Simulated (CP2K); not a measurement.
# CH7GaSSi (SMILES [SiH3][CH2][GaH][SH]): a chain of runs, part 2 of 2

CP2K 2026.2.

### 3 A geometry optimisation at GFN2-xTB (run 2)

Input file molecule.xyz:

```xyz
11

Si    -0.719500     1.242200     0.388000
C      0.341300    -0.139700     0.842000
Ga     1.659200    -1.188800    -0.134400
S      0.451600    -1.739100    -2.086100
H      0.096395     2.433545    -0.056312
H     -1.644154     0.891637    -0.746055
H     -1.578775     1.677666     1.534859
H     -0.235600    -0.982500     1.156800
H      1.013800     0.188400     1.717700
H      1.675400    -0.732800    -0.974500
H     -0.972200    -1.694400    -1.633500
```

Input file qs.inp:

```
&FORCE_EVAL
 METHOD Quickstep
 &DFT
  &QS
   METHOD XTB
   EPS_DEFAULT 1.0E-10
   &XTB
    GFN_TYPE TBLITE
    &TBLITE
     METHOD GFN2
    &END
    CHECK_ATOMIC_CHARGES F
   &END
  &END
  &POISSON
   PERIODIC NONE
   POISSON_SOLVER ANALYTIC
  &END
  ! SCF settings
  &SCF
   SCF_GUESS ATOMIC
   EPS_SCF 1.0E-06
   MAX_SCF 150
   ADDED_MOS 8
   &DIAGONALIZATION
    ALGORITHM STANDARD
   &END
   &MIXING
    METHOD DIRECT_P_MIXING
    ALPHA 0.4
   &END
  &END
  ! extra output
  &PRINT
   &MOMENTS
    PERIODIC F
    REFERENCE COM
    MAX_MOMENT 1
   &END
   &MULLIKEN OFF
   &END
   &HIRSHFELD OFF
   &END
  &END
 &END
 ! atoms, cell and kinds
 &SUBSYS
  ! vacuum box
  &CELL
   ABC 11.3 12.2 11.8
   PERIODIC NONE
  &END
  &TOPOLOGY
   COORD_FILE_NAME molecule.xyz
   COORD_FILE_FORMAT XYZ
   &CENTER_COORDINATES
   &END
  &END
 &END
&END

! ionic moves
&MOTION
 &GEO_OPT
  OPTIMIZER BFGS
  MAX_ITER 100
  MAX_FORCE 4.5E-04
  RMS_FORCE 3.0E-04
 &END
 ! extra output
 &PRINT
  &TRAJECTORY
   &EACH
    GEO_OPT 1
   &END
  &END
  &FORCES ON
   &EACH
    GEO_OPT 1
   &END
  &END
  &RESTART OFF
  &END
  &RESTART_HISTORY OFF
  &END
 &END
&END

&GLOBAL
 PROJECT qs
 RUN_TYPE GEO_OPT
 PRINT_LEVEL LOW
&END
```

On the command line:

```console
$ OMP_NUM_THREADS=1 cp2k.psmp -i qs.inp > qs.out 2>&1
```

What it wrote:

```text
CP2K| version string:                                       CP2K version 2026.2
 CP2K| Input file name                                                    qs.inp

 GLOBAL| Basis set file name                                           BASIS_SET
 GLOBAL| Potential file name                                           POTENTIAL
 GLOBAL| Coordinate file name                                       molecule.xyz
 GLOBAL| Method name                                                        CP2K
 GLOBAL| Project name                                                         qs
 GLOBAL| Run type                                                        GEO_OPT
 GLOBAL| FFT library                                                       FFTW3
 GLOBAL| Diagonalization library                                       ScaLAPACK
 GLOBAL| Global print level                                                  LOW
 GLOBAL| Total number of message passing processes                             1
 GLOBAL| Number of threads for this process                                    1
 GLOBAL| CPU model name                                                  UNKNOWN

 GENERATE|  Preliminary Number of Bonds generated:                             0
 GENERATE|  Achieved consistency in connectivity generation.

                  #####   #####        #     #   #     #       #
                 #     # #     #      #    ##### #     #   # #####  ####
                 #     # #           #       #   ###   #       #   #    #
                 #     #  #####     #        #   #  #  #   #   #   ######
                 #   # #       #   #         #   #   # #   #   #   #
                 #    #  #     #  #          #   #  #  # # #   #    #   #
                  #### #  #####  #           #   ###   ##  #   #     ###

                                   GFN2-xTB
                                 Version 0.0

 TOTAL NUMBERS AND MAXIMUM NUMBERS

  Total number of            - Atomic kinds:                                   5
                             - Atoms:                                         11
                             - Shell sets:                                    18
                             - Shells:                                        18
                             - Primitive Cartesian functions:                 62
                             - Cartesian basis functions:                     41
                             - Spherical basis functions:                     38

  Maximum angular momentum of the orbital basis functions:                     2

 SCF PARAMETERS         Density guess:                                    ATOMIC
                        --------------------------------------------------------
                        max_scf:                                             150
                        max_scf_history:                                       0
                        max_diis:                                              4
                        --------------------------------------------------------
                        eps_scf:                                        1.00E-06
                        eps_scf_history:                                0.00E+00
                        eps_diis:                                       1.00E-01
                        eps_eigval:                                     1.00E-05
                        --------------------------------------------------------
                        level_shift [a.u.]:                             0.000000
                        added MOs                                        26    0
                        --------------------------------------------------------
                        Mixing method:                           DIRECT_P_MIXING
                        --------------------------------------------------------
                        Smear method:                                FERMI_DIRAC
                        Electronic temperature [K]:                        300.0
                        Electronic temperature [a.u.]:                  9.50E-04
                        Accuracy threshold:                             1.00E-06
                        --------------------------------------------------------
                        No outer SCF

 BFGS| Use rational function optimization for step estimation:                NO
 BFGS| Use model Hessian for initial guess:                                  YES
 BFGS| Restart Hessian:                                                       NO
 BFGS| Trust radius:                                                       0.472

 *******************************************************************************
 ***                     STARTING GEOMETRY OPTIMIZATION                      ***
 ***                                   BFGS                                  ***
 *******************************************************************************

 Extrapolation method: initial_guess

 Number of electrons:                                                         24
 Number of occupied orbitals:                                                 12
 Number of molecular orbitals:                                                38

 Number of orbital functions:                                                 38
 Number of independent orbital functions:                                     38

 SCF WAVEFUNCTION OPTIMIZATION

[... 33 lines left out ...]
  Total energy (extrapolated to T->0):                        -11.34811667631692
[... 68 lines left out ...]
 TB_DIPOLE| Ref. Point [Bohr]      12.01488022       9.47518111      10.88706844
[... 77 lines left out ...]
  Non-self consistent dispersion energy:                        0.00001280250745
[... 62 lines left out ...]
  Step     Update method      Time    Convergence         Total energy    Change
[... 55 lines left out ...]
 OPT| Convergence limit for RMS step size                           0.0015000000
[... 58 lines left out ...]
 TB_DIPOLE| Moment [a.u.]          -0.84814477       0.84144980       1.10001731
[... 73 lines left out ...]
  Electronic entropic energy:                                  -0.00000000000000
[... 73 lines left out ...]
  *** SCF run converged in    12 steps ***
[... 39 lines left out ...]
 OPT| RMS step size is converged                                              NO
[... 59 lines left out ...]
 TB_DIPOLE| Moment [Debye]         -1.89160993       2.40690773       2.80125129
[... 73 lines left out ...]
  Fermi energy:                                                -0.30914192888549
[... 75 lines left out ...]
  Core Hamiltonian energy:                                    -11.99820916089486
[... 40 lines left out ...]
 OPT| Convergence limit for maximum gradient                        0.0004500000
[... 55 lines left out ...]
 TB_DIPOLE| Derivative [a.u.]       0.00000000       0.00000000       0.00000000
[... 74 lines left out ...]
  Total energy:                                               -11.88036393447597
[... 72 lines left out ...]
  Repulsive potential energy:                                   0.09222585532108
[... 40 lines left out ...]
 OPT| Maximum gradient is converged                                           NO
[... 61 lines left out ...]
 OPT| Total energy [hartree]                                      -11.8810855077
[... 67 lines left out ...]
  Total energy (extrapolated to T->0):                        -11.88139451372578
[... 72 lines left out ...]
  Electrostatic energy:                                         0.03674658720405
[... 42 lines left out ...]
  Total energy:                                               -11.88536123597150
[... 70 lines left out ...]
  Repulsive potential energy:                                   0.09263937146427
[... 40 lines left out ...]
 OPT| Maximum gradient is converged                                          YES
[... 58 lines left out ...]
 OPT| Total energy [hartree]                                      -11.8853637283
[... 65 lines left out ...]
  Total energy (extrapolated to T->0):                        -11.88536423156060
[... 69 lines left out ...]
  Electrostatic energy:                                         0.03593673312021
[... 42 lines left out ...]
 OPT| Convergence limit for RMS gradient                            0.0003000000
[... 66 lines left out ...]
 OPT| Convergence limit for maximum step size                       0.0030000000
[... 56 lines left out ...]
 TB_DIPOLE| Dipole type                                             non-periodic
[... 69 lines left out ...]
  Self-consistent dispersion energy:                           -0.00759562819422
[... 42 lines left out ...]
 OPT| RMS gradient is converged                                              YES
[... 67 lines left out ...]
 OPT| Maximum step size is converged                                          NO
[... 57 lines left out ...]
 TB_DIPOLE| Ref. Point [Bohr]      11.37225038       9.76410454      10.15435917
[... 69 lines left out ...]
  Non-self consistent dispersion energy:                        0.00001464282815
[... 60 lines left out ...]
  Step     Update method      Time    Convergence         Total energy    Change
[... 50 lines left out ...]
 OPT| Convergence limit for RMS step size                           0.0015000000
[... 55 lines left out ...]
 TB_DIPOLE| Moment [a.u.]          -0.66403895       0.63684950       1.03697381
[... 70 lines left out ...]
  Electronic entropic energy:                                  -0.00000000000000
[... 70 lines left out ...]
  *** SCF run converged in     9 steps ***
[... 39 lines left out ...]
 OPT| RMS step size is converged                                              NO
[... 55 lines left out ...]
 TB_DIPOLE| Moment [Debye]         -1.68964300       1.62412472       2.63462569
[... 68 lines left out ...]
  Fermi energy:                                                -0.27801702526365
[... 1 line left out ...]
  Total energy:                                               -11.88538185631324
  Total energy (extrapolated to T->0):                        -11.88538185631324

 TB_DIPOLE| Dipole type                                             non-periodic
 TB_DIPOLE| Ref. Point [Bohr]      11.37616790       9.76366252      10.15767503
 TB_DIPOLE| Moment [a.u.]          -0.66448547       0.63944060       1.03663799
 TB_DIPOLE| Moment [Debye]         -1.68895343       1.62529574       2.63487070
 TB_DIPOLE| Derivative [a.u.]       0.00000000       0.00000000       0.00000000

 ENERGY| Total FORCE_EVAL ( QS ) energy [hartree]            -11.885381856313241

 OPT| **************************************************************************
 OPT| Step number                                                             97
 OPT| Optimization method                                                   BFGS
 OPT| Total energy [hartree]                                      -11.8853818563
 OPT| Effective energy change [hartree]                            -0.0000000548
 OPT| Predicted energy change [hartree]                            -0.0000000411
 OPT| Scaling factor                                                0.2424551194
 OPT| Step size                                                     0.0015506916
 OPT| Trust radius                                                  0.4724315332
 OPT| Decrease in energy                                                     YES
 OPT| Used time [s]                                                        0.044
 OPT|
 OPT| Maximum step size                                             0.0015506916
 OPT| Convergence limit for maximum step size                       0.0030000000
 OPT| Maximum step size is converged                                         YES
 OPT|
 OPT| RMS step size                                                 0.0006724705
 OPT| Convergence limit for RMS step size                           0.0015000000
 OPT| RMS step size is converged                                             YES
 OPT|
 OPT| Maximum gradient                                              0.0000580732
 OPT| Convergence limit for maximum gradient                        0.0004500000
 OPT| Maximum gradient is converged                                          YES
 OPT|
 OPT| RMS gradient                                                  0.0000174645
 OPT| Convergence limit for RMS gradient                            0.0003000000
 OPT| RMS gradient is converged                                              YES
 OPT| **************************************************************************
 OPT| Estimated peak process memory after this step [MiB]                    141

 *******************************************************************************
 ***                    GEOMETRY OPTIMIZATION COMPLETED                      ***
 *******************************************************************************

 write_final_structure: Optimization converged, writing XYZ file gladly:
  qs-FINAL-1_97.xyz

 write_final_structure: Optimization converged, writing CIF file gladly:
  qs-FINAL-1_97.cif

 write_final_structure: Done!

                    Reevaluating energy at the minimum

 Extrapolation method: ASPC

 Number of electrons:                                                         24
 Number of occupied orbitals:                                                 12
 Number of molecular orbitals:                                                38

 Number of orbital functions:                                                 38
 Number of independent orbital functions:                                     38

 SCF WAVEFUNCTION OPTIMIZATION

  Step     Update method      Time    Convergence         Total energy    Change
  ------------------------------------------------------------------------------
     1 TBLite/Diag 0.40E+00    0.0     0.00000103       -11.8853818563 -1.19E+01
     2 TBLite/Diag 0.40E+00    0.0     0.00000148       -11.8853818563 -9.72E-13
     3 TBLite/Diag 0.40E+00    0.0     0.00000069       -11.8853818563 -8.38E-13

  *** SCF run converged in     3 steps ***

  Core Hamiltonian energy:                                    -12.00637295064025
  Repulsive potential energy:                                   0.09260665981560
  Electrostatic energy:                                         0.03595344915025
  Self-consistent dispersion energy:                           -0.00758362077181
  Non-self consistent dispersion energy:                        0.00001460613275
  Correction for halogen bonding:                               0.00000000000000
  Electronic entropic energy:                                  -0.00000000000000
  Fermi energy:                                                -0.27801702381913

  Total energy:                                               -11.88538185631346
  Total energy (extrapolated to T->0):                        -11.88538185631346

 TB_DIPOLE| Dipole type                                             non-periodic
 TB_DIPOLE| Ref. Point [Bohr]      11.37616790       9.76366252      10.15767503
 TB_DIPOLE| Moment [a.u.]          -0.66448417       0.63944070       1.03663961
 TB_DIPOLE| Moment [Debye]         -1.68895014       1.62529599       2.63487483
 TB_DIPOLE| Derivative [a.u.]       0.00000000       0.00000000       0.00000000

 ENERGY| Total FORCE_EVAL ( QS ) energy [hartree]            -11.885381856313456

 MEMORY| Estimated peak process memory [MiB]                                 141

 -------------------------------------------------------------------------------
 -                                                                             -
 -                                T I M I N G                                  -
 -                                                                             -
 -------------------------------------------------------------------------------
 SUBROUTINE                       CALLS  ASD         SELF TIME        TOTAL TIME
                                MAXIMUM       AVERAGE  MAXIMUM  AVERAGE  MAXIMUM
 CP2K                                 1  1.0    0.004    0.004    5.266    5.266
 cp_geo_opt                           1  2.0    0.000    0.000    5.253    5.253
 geoopt_bfgs                          1  3.0    0.026    0.026    5.253    5.253
 cp_eval_at                          99  4.0    0.019    0.019    5.149    5.149
 qs_forces                           98  5.0    0.013    0.013    5.103    5.103
 qs_energies                         99  6.0    0.007    0.007    4.521    4.521
 scf_env_do_scf                      99  7.0    0.004    0.004    3.490    3.490
 scf_env_do_scf_inner_loop         1005  8.0    0.485    0.485    3.479    3.479
 qs_scf_new_mos                    1005  9.0    0.018    0.018    2.107    2.107
 cp_dbcsr_plus_fm_fm_t             1202 10.8    0.020    0.020    1.226    1.226
 calculate_dm_sparse               1104 10.0    0.010    0.010    1.139    1.139
 dbcsr_multiply_generic            1682 12.0    0.073    0.073    1.113    1.113
 rebuild_ks_matrix                 1103  9.7    0.003    0.003    0.862    0.862
 build_tblite_ks_matrix            1103 10.7    0.811    0.811    0.859    0.859
 qs_ks_update_qs_env               1005  9.0    0.007    0.007    0.663    0.663
 -------------------------------------------------------------------------------

 -------------------------------------------------------------------------------
```

Wall time 5.7 s (1 thread of Arm Neoverse N1, shared host); peak memory 0.14 GiB.

Step by step:

| step | energy from the first frame kept (eV) | largest force (eV/Å) |
| --- | --- | --- |
| 1 | 0.0000 | 5.5123 |
| 5 | -2.6055 | 1.5179 |
| 9 | -2.9589 | 0.5696 |
| 13 | -3.0271 | 0.4192 |
| 17 | -3.0658 | 0.1414 |
| 21 | -3.1047 | 0.1440 |
| 25 | -3.1132 | 0.1741 |
| 29 | -3.1265 | 0.1229 |
| 33 | -3.1301 | 0.0887 |
| 37 | -3.1327 | 0.0266 |
| 41 | -3.1338 | 0.0445 |
| 45 | -3.1349 | 0.0167 |
| 49 | -3.1351 | 0.0139 |
| 53 | -3.1362 | 0.0721 |
| 57 | -3.1382 | 0.1081 |
| 61 | -3.1401 | 0.0281 |
| 65 | -3.1412 | 0.0272 |
| 69 | -3.1418 | 0.0379 |
| 73 | -3.1426 | 0.0287 |
| 77 | -3.1430 | 0.0115 |
| 81 | -3.1434 | 0.0204 |
| 85 | -3.1435 | 0.0117 |
| 89 | -3.1437 | 0.0243 |
| 93 | -3.1440 | 0.0092 |
| 97 | -3.1440 | 0.0037 |
| 98 | -3.1440 | 0.0037 |

After the run. Bond lengths: Si1–C2 1.906 Å, C2–Ga3 2.034 Å, Ga3–S4 2.226 Å, Si1–H5 1.470 Å, Si1–H6 1.472 Å, Si1–H7 1.466 Å, C2–H8 1.096 Å, C2–H9 1.092 Å, Ga3–H10 1.584 Å, S4–H11 1.331 Å. Some angles: Si1–C2–Ga3 110.9°, C2–Ga3–S4 121.3°, Si1–C2–H8 109.6°, Si1–C2–H9 110.2°, Ga3–C2–H8 109.3°, Ga3–C2–H9 109.3°, C2–Si1–H5 109.0°, C2–Si1–H6 109.0°, C2–Si1–H7 109.3°, C2–Ga3–H10 123.7°.

### 4 Summary of results

What follows sums up all 2 parts.

| quantity | value |
| --- | --- |
| run 1, GFN2-xTB: total energy at the end | -11.88538 Eh |
| run 1, GFN2-xTB: dipole moment (from atomic charges alone) | 3.53 D |
| run 2, GFN2-xTB: total energy at the end | -11.88538 Eh |

**Reading.** The dipole (run 1, GFN2-xTB) comes from point charges on the atoms alone, without atomic dipoles, so it is partial. The optimisation (run 1, GFN2-xTB) took 100 steps and changed the energy by -14.619 eV. The dipole (run 2, GFN2-xTB) comes from point charges on the atoms alone, without atomic dipoles, so it is partial. The optimisation (run 2, GFN2-xTB) took 97 steps and changed the energy by -14.620 eV.
